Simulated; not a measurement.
# WS: magnetic states, part 4 of 4

The task, for WS: relax the cell, then find which magnetic order is lowest.

DFT PBE, scalar-relativistic, plane waves, PAW for the base; runs at other levels say so in their headings and inputs. Steps at another level of theory say so in their titles or inputs.

## 10. Start: large parallel starting moments, with U = 4 eV

input.yaml

```yaml
crystal:
  lattice:
    - [0.0, 2.6669566061, 2.6669566061]
    - [2.6669566061, 0.0, 2.6669566061]
    - [2.6669566061, 2.6669566061, 0.0]
  atoms:
    - { symbol: W, position: [0.0, 0.0, 0.0], spin: 2.5 }
    - { symbol: S, position: [0.25, 0.25, 0.25] }
basis:
  ecutwfc: 420
kpoints:
  mp_grid: { grid: [14, 14, 14] }
hamiltonian:
  xc: pbe
  hubbard: { sites: [{ species: W, l: d, u_eff: 4.0 }] }
scf:
  occupations: { method: gaussian, width: 0.05 }
output:
  forces: true
  stress: true
  eigenvalues: true
  populations: true
magnetization:
  spin_polarized: true
```

Launch:

```sh
> dft run input.yaml --threads 1 --pin off --max-ram 2560MiB --backend cpu --events-out ev --progress --plain --runs-dir out
```

Log:

```text
Warning: RAYON_NUM_THREADS=1 ignored (pool sized by the plan → 1); use --threads N
W: projections on atomic orbitals take those of the free atom [Kr 4d10 4f14] 5s2 5p6 5d4 6s2, of charge +0.00 (hamiltonian.pseudopotentials.projection_atoms); the dataset's partial waves leave at most 6.5e-5 of an orbital's norm unspanned inside its sphere
S: projections on atomic orbitals take those of the free atom [Ne] 3s2 3p4, of charge +0.00 (hamiltonian.pseudopotentials.projection_atoms); the dataset's partial waves leave at most 1.6e-7 of an orbital's norm unspanned inside its sphere
Engine: dft, x86_64-unknown-linux-gnu
Pseudopotentials: kind: paw
Pseudopotential: W, paw, valence charge 14, recommended cutoff 420 eV (normal), W.paw
Pseudopotential: S, paw, valence charge 6, recommended cutoff 420 eV (normal), S.paw
Functional definition: PBE
  parameter kappa = 0.804
  parameter beta = 0.06672455060314922
  exchange = pbe_x(kappa = kappa, mu = beta*pi^2/3)
  correlation = pbe_c(beta = beta)
Crystal: 2 atoms, lattice volume = 37.938 Å³
Basis set: ecut = 420 eV, 725 PW (Γ), exchange–correlation on 54×54×54 points (8 copies of the dense FFT grid, shifted against one another)
Bands: 16, of which v1, the nominal top of the filled ones, is band 10 counted from 1 (9 counted from 0)
Symmetry: 24 space group operations
Space group: F-43m (ITA 216), of the structure as read, at distance tolerance 3.4e-5 Å
Magnetic group: BNS 216.74 (UNI 1576), of the structure as read, at distance tolerance 3.4e-5 Å
k-points: 104 of 2744 (time reversal used)
Non-local potential: W, projectors of the file, l = 0: 3, l = 1: 2, l = 2: 2, l = 3: 1
Non-local potential: S, projectors of the file, l = 0: 2, l = 1: 2, l = 2: 2
PAW form: soft (Blöchl's): semilocal exchange-correlation on the pseudo side does not see the compensation charge
PAW one-centre angular grid: W, 590 points (default); XC on 64 Gauss nodes
PAW one-centre angular grid: S, 110 points (default); XC on 64 Gauss nodes
Initial density: superposition of atomic densities (chi_scale 0.1, normalization cell)
Starting moments: Σ|m| = 2.5 μB on 1 of 2 sites
Initial wavefunctions: pseudopotential atomic-orbital guess
Functional: x = pbe(κ = 0.804, μ = 0.2195149727645171), c = pbe(β = 0.06672455060314922)
SCF iter   1: F=—  HF=-11280.789302 eV  |F-HF|=—  |Δ(HF+E_count)|=         —  Δρ=5.11e-2 (↑5.11e-2 ↓4.94e-2)  dr2=6.65e-1  dr2_m=7.22e-1  M=2.070 μB ∫|m|=2.191 μB  β_m=0.30  ethr=3.10e-3  ⟨swp⟩=5.7  Hψ=19043  notcnv=0
preconditioner: auto → Kerker (q_TF=auto, 2.452 Å⁻¹)  [metal: Δε(μ)=0.008 eV  Ē_g=10.875 eV  σ=0.050 eV  W_gap=0.09  n_scr=14 (ndim 8)  ℏωp=20.9 eV  f_vac=0.000  D(μ)=2.20/eV (n_scr^D=14)]
spin=Collinear: Kerker preconditioning applied to the charge; magnetization (m = ρ↑ − ρ↓) channel mixes plain (no charge-response kernel on spin).
SCF iter   2: F=—  HF=-11281.068437 eV  |F-HF|=—  |Δ(HF+E_count)|=   2.79e-1  Δρ=3.75e-2 (↑3.75e-2 ↓3.71e-2)  dr2=3.44e-1  dr2_m=3.94e-1  M=1.978 μB ∫|m|=2.122 μB  β_m=0.30  ethr=3.10e-3  ⟨swp⟩=1.5  Hψ=5452  notcnv=0  defer=21
SCF iter   3: F=—  HF=-11281.218262 eV  |F-HF|=—  |Δ(HF+E_count)|=   1.50e-1  Δρ=2.69e-2 (↑2.44e-2 ↓2.69e-2)  dr2=4.66e-2  dr2_m=2.20e-1  M=1.858 μB ∫|m|=2.036 μB  β_m=0.30  ethr=1.72e-3  ⟨swp⟩=2.0  Hψ=4986  notcnv=0  defer=224
SCF iter   4: F=—  HF=-11281.351910 eV  |F-HF|=—  |Δ(HF+E_count)|=   1.34e-1  Δρ=1.97e-2 (↑1.97e-2 ↓1.96e-2)  dr2=5.90e-3  dr2_m=1.34e-1  M=1.767 μB ∫|m|=1.951 μB  β_m=0.30  ethr=2.33e-4  ⟨swp⟩=2.6  Hψ=6861  notcnv=0  defer=296
SCF iter   5: F=—  HF=-11281.441410 eV  |F-HF|=—  |Δ(HF+E_count)|=   8.95e-2  Δρ=1.56e-2 (↑1.56e-2 ↓1.46e-2)  dr2=1.38e-3  dr2_m=7.93e-2  M=1.716 μB ∫|m|=1.897 μB  β_m=0.30  ethr=2.95e-5  ⟨swp⟩=2.1  Hψ=5445  notcnv=0  defer=296
SCF iter   6: F=—  HF=-11281.499439 eV  |F-HF|=—  |Δ(HF+E_count)|=   5.80e-2  Δρ=1.23e-2 (↑1.23e-2 ↓1.17e-2)  dr2=5.01e-4  dr2_m=5.03e-2  M=1.655 μB ∫|m|=1.833 μB  β_m=0.30  ethr=6.92e-6  ⟨swp⟩=2.0  Hψ=5213  notcnv=0  defer=296
SCF iter   7: F=—  HF=-11281.538394 eV  |F-HF|=—  |Δ(HF+E_count)|=   3.90e-2  Δρ=9.49e-3 (↑9.49e-3 ↓9.41e-3)  dr2=1.06e-4  dr2_m=3.10e-2  M=1.617 μB ∫|m|=1.790 μB  β_m=0.30  ethr=2.51e-6  ⟨swp⟩=2.3  Hψ=5740  notcnv=0  defer=297
SCF iter   8: F=—  HF=-11281.564832 eV  |F-HF|=—  |Δ(HF+E_count)|=   2.64e-2  Δρ=7.77e-3 (↑7.77e-3 ↓7.56e-3)  dr2=1.53e-4  dr2_m=2.04e-2  M=1.578 μB ∫|m|=1.746 μB  β_m=0.30  ethr=5.30e-7  ⟨swp⟩=2.6  Hψ=6209  notcnv=0  defer=290
Mixer restart at iter 8: flushing history
spin-set hold released at iteration 8 (site moments contracting): the magnetisation degrees of freedom join the quasi-Newton model from the next iteration; the mixer history was flushed
SCF iter   9: F=—  HF=-11281.583339 eV  |F-HF|=—  |Δ(HF+E_count)|=   1.85e-2  Δρ=6.31e-3 (↑6.31e-3 ↓6.06e-3)  dr2=1.55e-4  dr2_m=1.32e-2  M=1.552 μB ∫|m|=1.712 μB  β_m=0.51  ethr=5.30e-7  ⟨swp⟩=2.8  Hψ=5920  notcnv=0  defer=287
SCF iter  10: F=—  HF=-11281.618821 eV  |F-HF|=—  |Δ(HF+E_count)|=   3.55e-2  Δρ=1.45e-3 (↑1.45e-3 ↓1.09e-3)  dr2=5.20e-5  dr2_m=5.57e-4  M=1.519 μB ∫|m|=1.636 μB  β_m=0.74  ethr=5.30e-7  ⟨swp⟩=3.8  Hψ=8191  notcnv=0  defer=287
SCF iter  11: F=—  HF=-11281.620707 eV  |F-HF|=—  |Δ(HF+E_count)|=   1.89e-3  Δρ=4.78e-4 (↑4.67e-4 ↓4.78e-4)  dr2=5.76e-6  dr2_m=7.60e-5  M=1.518 μB ∫|m|=1.624 μB  β_m=0.87  ethr=2.60e-7  ⟨swp⟩=2.5  Hψ=6609  notcnv=0  defer=294
SCF iter  12: F=—  HF=-11281.621109 eV  |F-HF|=—  |Δ(HF+E_count)|=   4.01e-4  Δρ=1.10e-4 (↑5.65e-5 ↓1.10e-4)  dr2=4.05e-6  dr2_m=6.56e-7  M=1.517 μB ∫|m|=1.616 μB  β_m=0.94  ethr=2.88e-8  ⟨swp⟩=3.0  Hψ=6190  notcnv=0  defer=294
SCF iter  13: F=—  HF=-11281.621123 eV  |F-HF|=—  |Δ(HF+E_count)|=   1.42e-5  Δρ=2.73e-5 (↑2.40e-5 ↓2.73e-5)  dr2=5.09e-7  dr2_m=1.32e-7  M=1.517 μB ∫|m|=1.616 μB  β_m=0.97  ethr=2.02e-8  ⟨swp⟩=2.5  Hψ=4888  notcnv=0  defer=294
iter 14 did not close the SCF: its close was put off for a magnetic moment that had not settled (scf_convergence_deferred on its scf_iter line)
SCF iter  14: F=-11281.621123 eV  HF=-11281.621123 eV  |F-HF|=5.39e-9  |Δ(HF+E_count)|=   4.65e-7  Δρ=7.13e-6 (↑5.74e-6 ↓7.13e-6)  dr2=6.97e-8  dr2_m=4.03e-9  M=1.517 μB ∫|m|=1.616 μB  β_m=0.98  ethr=5.00e-10  ⟨swp⟩=7.8  Hψ=15253  notcnv=0
SCF iter  15: F=-11281.621123 eV  HF=-11281.621123 eV  |F-HF|=1.35e-10  |Δ(HF+E_count)|=   1.16e-8  Δρ=1.91e-6 (↑1.91e-6 ↓1.75e-6)  dr2=7.68e-9  dr2_m=9.05e-11  M=1.517 μB ∫|m|=1.616 μB  ethr=3.49e-10  ⟨swp⟩=2.2  Hψ=10424  notcnv=0
SCF 1 converged in 15 iterations: F = -11281.621123 eV  dr2 = 7.68e-9
Symmetry: 1 space group operations
k-points: 1376 of 2744 (time reversal used)
Starting moments: Σ|m| = 4 μB on 1 of 2 sites
SCF iter   1: F=—  HF=-11280.672196 eV  |F-HF|=—  |Δ(HF+E_count)|=         —  Δρ=2.93e-2 (↑2.26e-2 ↓2.93e-2)  dr2=6.91e-1  dr2_m=1.02e-1  M=3.289 μB ∫|m|=3.445 μB  β_m=0.30  ethr=3.10e-3  ⟨swp⟩=5.8  Hψ=250982  notcnv=0
preconditioner: auto → Kerker (q_TF=auto, 2.452 Å⁻¹)  [metal: Δε(μ)=0.010 eV  Ē_g=11.396 eV  σ=0.050 eV  W_gap=0.11  n_scr=14 (ndim 8)  ℏωp=20.9 eV  f_vac=0.000  D(μ)=1.71/eV (n_scr^D=14)]
spin=Collinear: Kerker preconditioning applied to the charge; magnetization (m = ρ↑ − ρ↓) channel mixes plain (no charge-response kernel on spin).
SCF iter   2: F=—  HF=-11280.836653 eV  |F-HF|=—  |Δ(HF+E_count)|=   1.64e-1  Δρ=2.36e-2 (↑1.92e-2 ↓2.36e-2)  dr2=3.61e-1  dr2_m=8.54e-2  M=3.085 μB ∫|m|=3.277 μB  β_m=0.56  ethr=3.10e-3  ⟨swp⟩=1.0  Hψ=66048  notcnv=0
SCF iter   3: F=—  HF=-11281.321756 eV  |F-HF|=—  |Δ(HF+E_count)|=   4.85e-1  Δρ=9.44e-3 (↑9.44e-3 ↓8.75e-3)  dr2=1.27e-2  dr2_m=2.53e-2  M=2.485 μB ∫|m|=2.719 μB  β_m=0.82  ethr=1.81e-3  ⟨swp⟩=2.4  Hψ=68339  notcnv=0  defer=42
SCF iter   4: F=—  HF=-11281.462503 eV  |F-HF|=—  |Δ(HF+E_count)|=         —  Δρ=9.07e-3 (↑9.07e-3 ↓6.79e-3)  dr2=4.04e-3  dr2_m=2.09e-2  M=2.005 μB ∫|m|=2.219 μB  β_m=0.82  ethr=6.37e-5  ⟨swp⟩=2.2  Hψ=98352  notcnv=0  defer=3882
Mixer restart at iter 4: flushing history
SCF iter   5: F=—  HF=-11281.526532 eV  |F-HF|=—  |Δ(HF+E_count)|=   6.40e-2  Δρ=7.78e-3 (↑7.78e-3 ↓6.72e-3)  dr2=2.04e-3  dr2_m=1.72e-2  M=1.763 μB ∫|m|=1.969 μB  β_m=0.41  ethr=2.02e-5  ⟨swp⟩=2.3  Hψ=81427  notcnv=0  defer=3906
SCF iter   6: F=—  HF=-11281.591866 eV  |F-HF|=—  |Δ(HF+E_count)|=   6.53e-2  Δρ=5.28e-3 (↑5.28e-3 ↓4.32e-3)  dr2=1.56e-3  dr2_m=7.35e-3  M=1.579 μB ∫|m|=1.748 μB  β_m=0.70  ethr=1.02e-5  ⟨swp⟩=2.3  Hψ=82969  notcnv=0  defer=3942
SCF iter   7: F=—  HF=-11281.610078 eV  |F-HF|=—  |Δ(HF+E_count)|=   1.82e-2  Δρ=3.28e-3 (↑3.28e-3 ↓2.92e-3)  dr2=3.85e-4  dr2_m=3.24e-3  M=1.452 μB ∫|m|=1.533 μB  β_m=0.98  ethr=7.81e-6  ⟨swp⟩=2.6  Hψ=99075  notcnv=0  defer=3810
SCF iter   8: F=—  HF=-11281.620205 eV  |F-HF|=—  |Δ(HF+E_count)|=   1.01e-2  Δρ=1.36e-3 (↑1.36e-3 ↓8.25e-4)  dr2=3.38e-4  dr2_m=3.69e-4  M=1.521 μB ∫|m|=1.632 μB  β_m=0.93  ethr=1.92e-6  ⟨swp⟩=2.7  Hψ=90074  notcnv=0  defer=3804
SCF iter   9: F=—  HF=-11281.620423 eV  |F-HF|=—  |Δ(HF+E_count)|=   2.18e-4  Δρ=1.06e-3 (↑1.06e-3 ↓7.25e-4)  dr2=1.21e-4  dr2_m=2.56e-4  M=1.520 μB ∫|m|=1.629 μB  β_m=0.96  ethr=1.69e-6  ⟨swp⟩=1.5  Hψ=45382  notcnv=0  defer=3804
SCF iter  10: F=—  HF=-11281.621070 eV  |F-HF|=—  |Δ(HF+E_count)|=   6.47e-4  Δρ=3.46e-4 (↑3.46e-4 ↓1.85e-4)  dr2=2.40e-5  dr2_m=2.19e-5  M=1.518 μB ∫|m|=1.620 μB  β_m=0.98  ethr=6.04e-7  ⟨swp⟩=2.1  Hψ=61822  notcnv=0  defer=3804
SCF iter  11: F=—  HF=-11281.621121 eV  |F-HF|=—  |Δ(HF+E_count)|=   5.14e-5  Δρ=5.34e-5 (↑4.95e-5 ↓5.34e-5)  dr2=2.82e-7  dr2_m=8.56e-7  M=1.517 μB ∫|m|=1.615 μB  β_m=0.99  ethr=1.20e-7  ⟨swp⟩=2.5  Hψ=71435  notcnv=0  defer=3804
iter 12 did not close the SCF: its close was put off for a magnetic moment that had not settled (scf_convergence_deferred on its scf_iter line)
SCF iter  12: F=-11281.621123 eV  HF=-11281.621123 eV  |F-HF|=3.57e-8  |Δ(HF+E_count)|=   2.42e-6  Δρ=5.34e-6 (↑5.34e-6 ↓4.73e-6)  dr2=1.53e-8  dr2_m=5.68e-9  M=1.517 μB ∫|m|=1.616 μB  β_m=1.00  ethr=5.00e-10  ⟨swp⟩=7.9  Hψ=213412  notcnv=0
SCF iter  13: F=-11281.621123 eV  HF=-11281.621123 eV  |F-HF|=3.46e-9  |Δ(HF+E_count)|=   4.25e-8  Δρ=2.03e-6 (↑1.58e-6 ↓2.03e-6)  dr2=4.52e-9  dr2_m=4.49e-10  M=1.517 μB ∫|m|=1.616 μB  ethr=7.66e-11  ⟨swp⟩=2.0  Hψ=137889  notcnv=0
SCF 2 converged in 13 iterations: F = -11281.621123 eV  dr2 = 4.52e-9
SCF converged after 15 iterations
Magnetization: 1.5169 μB (10.7584 up, 9.2416 down)
Absolute magnetization: 1.6173 μB (∫|ρ↑−ρ↓|, with the PAW one-centre terms)
Spin contamination: 0.0574 ħ² per cell (⟨S²⟩ above its minimum at these occupations)
Per-site moments (μB) at R_I (Å): [(0.8934498318499298, 0.9527315208152481), (-0.01190429688215957, 0.9527315208152481)]
Free energy (F): -11281.621123 eV
Harris-Foulkes:  -11281.621123 eV  (|F-HF|=1.35e-10)
Internal energy: -11281.619739 eV  (E = F + TS)
E sigma→0 (E₀):  -11281.620431 eV
Entropy (-TS):   -0.001384 eV (-0.692 meV/atom)
Fermi energy:    13.567257 eV
--- Per-component energies (eV) ---
  E_band       = -186.156526
  E_kinetic    = 563.652746
  E_local      = -1148.119815  (includes V_loc(G=0)·N_el)
  E_nonlocal   = 31.047329
  E_hartree    = 414.072075
  E_xc         = -364.435657
  E_vxc        = -326.864596  (∫ρ·V_xc dr)
  E_hubbard    = 4.026670  (on-site DFT+U / exact-exchange correction)
  E_vhub       = -2.305263  (the Hubbard potential's part of the band-sum identity)
  E_paw        = -9164.220869  (= ΣΔE_a)
  E_vpaw       = -131.709570  (= ΣTr[D̂ρ^β])
  E_aug_tail   = -0.000053  (compensation charges beyond the density's cutoff)
  E_ewald      = -1617.642167
  E_smearing   = -0.001384  (= −TS)
  E_closure    = 0.000000  (closes the sum)
  Σ components = -11281.621123   (vs F -11281.621123, Δ=0.00e0)
--- Forces (eV/Å), atoms counted from 1 ---
  atom   1  W     -0.00000000     0.00000000     0.00000000
  atom   2  S     -0.00000000     0.00000000    -0.00000000
  max |Σ_I F_I| component: 2.22e-16 eV/Å
--- Stress (GPa, compression-positive) ---
        7.406128       0.000000       0.000000
        0.000000       7.406128      -0.000000
        0.000000      -0.000000       7.406128
  P = ⅓ Tr σ = 7.4061 GPa (74.061 kbar)
--- Band table (eV; the first three rows and the last of 208) ---
  k-point 0 ↑: bands = ["-61.0582", "-25.4915", "-25.4915", "-25.4915", "-2.6161", "6.9283", "6.9283", "6.9283", "10.2404", "10.2404", "13.7012", "17.7732", "17.7732", "17.7732", "20.8391", "20.8391"]
  k-point 1 ↑: bands = ["-61.0581", "-25.4958", "-25.4921", "-25.4921", "-2.5686", "6.8468", "6.9511", "6.9511", "10.2287", "10.2287", "13.9171", "17.5620", "17.7913", "17.7913", "20.4756", "20.8140"]
  k-point 2 ↑: bands = ["-61.0578", "-25.5079", "-25.4939", "-25.4939", "-2.4339", "6.6487", "7.0083", "7.0083", "10.2198", "10.2198", "14.4784", "16.9653", "17.7449", "17.7449", "19.7316", "20.8305"]
  k-point 103 ↓: bands = ["-60.4860", "-24.7921", "-24.7651", "-24.7499", "-1.1933", "6.8585", "7.4247", "8.5409", "11.1941", "13.0652", "15.1846", "15.2719", "17.1833", "20.8213", "21.0963", "21.9124"]
Occupation matrices written to <dir>
--- Löwdin populations: 2 sites ---
  site symbol       q [e]    m [muB]
     0      W     13.7452     1.5504
     1      S      5.9689    -0.0817
  spilling = 0.014294 (of n_electrons = 20.000000)
```

Run time: 5 min. Hardware: 1 thread of Intel Xeon at 2.70GHz, shared host; peak memory 2 GiB.

Result: -5640.8102 eV/atom at zero smearing, pressure 7.41 GPa and no gap on the mesh. Site moments in spheres: W +0.89 μB; cell moment 1.52 μB. The log warns that the count of filled bands differs between k-points.

## 11. The magnetic starts in order of energy with U = 4 eV

All runs keep the base geometry. Energies are extrapolated to zero smearing. Site moments are spin moments in atom-centred spheres that scale with the neighbour distance.

```csv
start,ends,energy above the lowest (meV/atom),site moments (μB),gap on the mesh (eV),pressure (GPa),CPU time
large parallel starting moments,ferromagnetic,0.00,W +0.89,metal,7.4,5 min
no spin,non-magnetic (imposed),254,none,metal,2.8,11 s
```

## 12. What came out

The summary covers parts 1 to 4. Changes of volume or cell count from the first structure of part 1.

| quantity | value |
| --- | --- |
| relaxed cell (conventional) | a = 5.334 Å, b = 5.334 Å, c = 5.334 Å, α = 90.00°, β = 90.00°, γ = 90.00° |
| space group (0.01 Å) | F-43m (No. 216) |
| volume | 18.97 Å³/atom |
| formation energy (elements from runs with the same settings, not shown) | +0.47 eV/atom |
| magnetic state | non-magnetic from all starts in the table |
| large parallel starting moments with U = 1 eV | pressure 3.6 GPa, no gap on the mesh, moments W +0.72 μB |
| lowest state with U = 4 eV | ferromagnetic; moments W +0.89 μB; metal |

**Reading.** The cell grew by 16.4 % in volume on relaxing. Lowest with U = 4 eV: the ferromagnetic state (site moments W +0.89 μB); the best non-magnetic state lies 254 meV/atom higher. Only these starts were tried, so a lower state is not ruled out. The magnetic state reached may not be the lowest one. Spin-orbit coupling is left out for W.
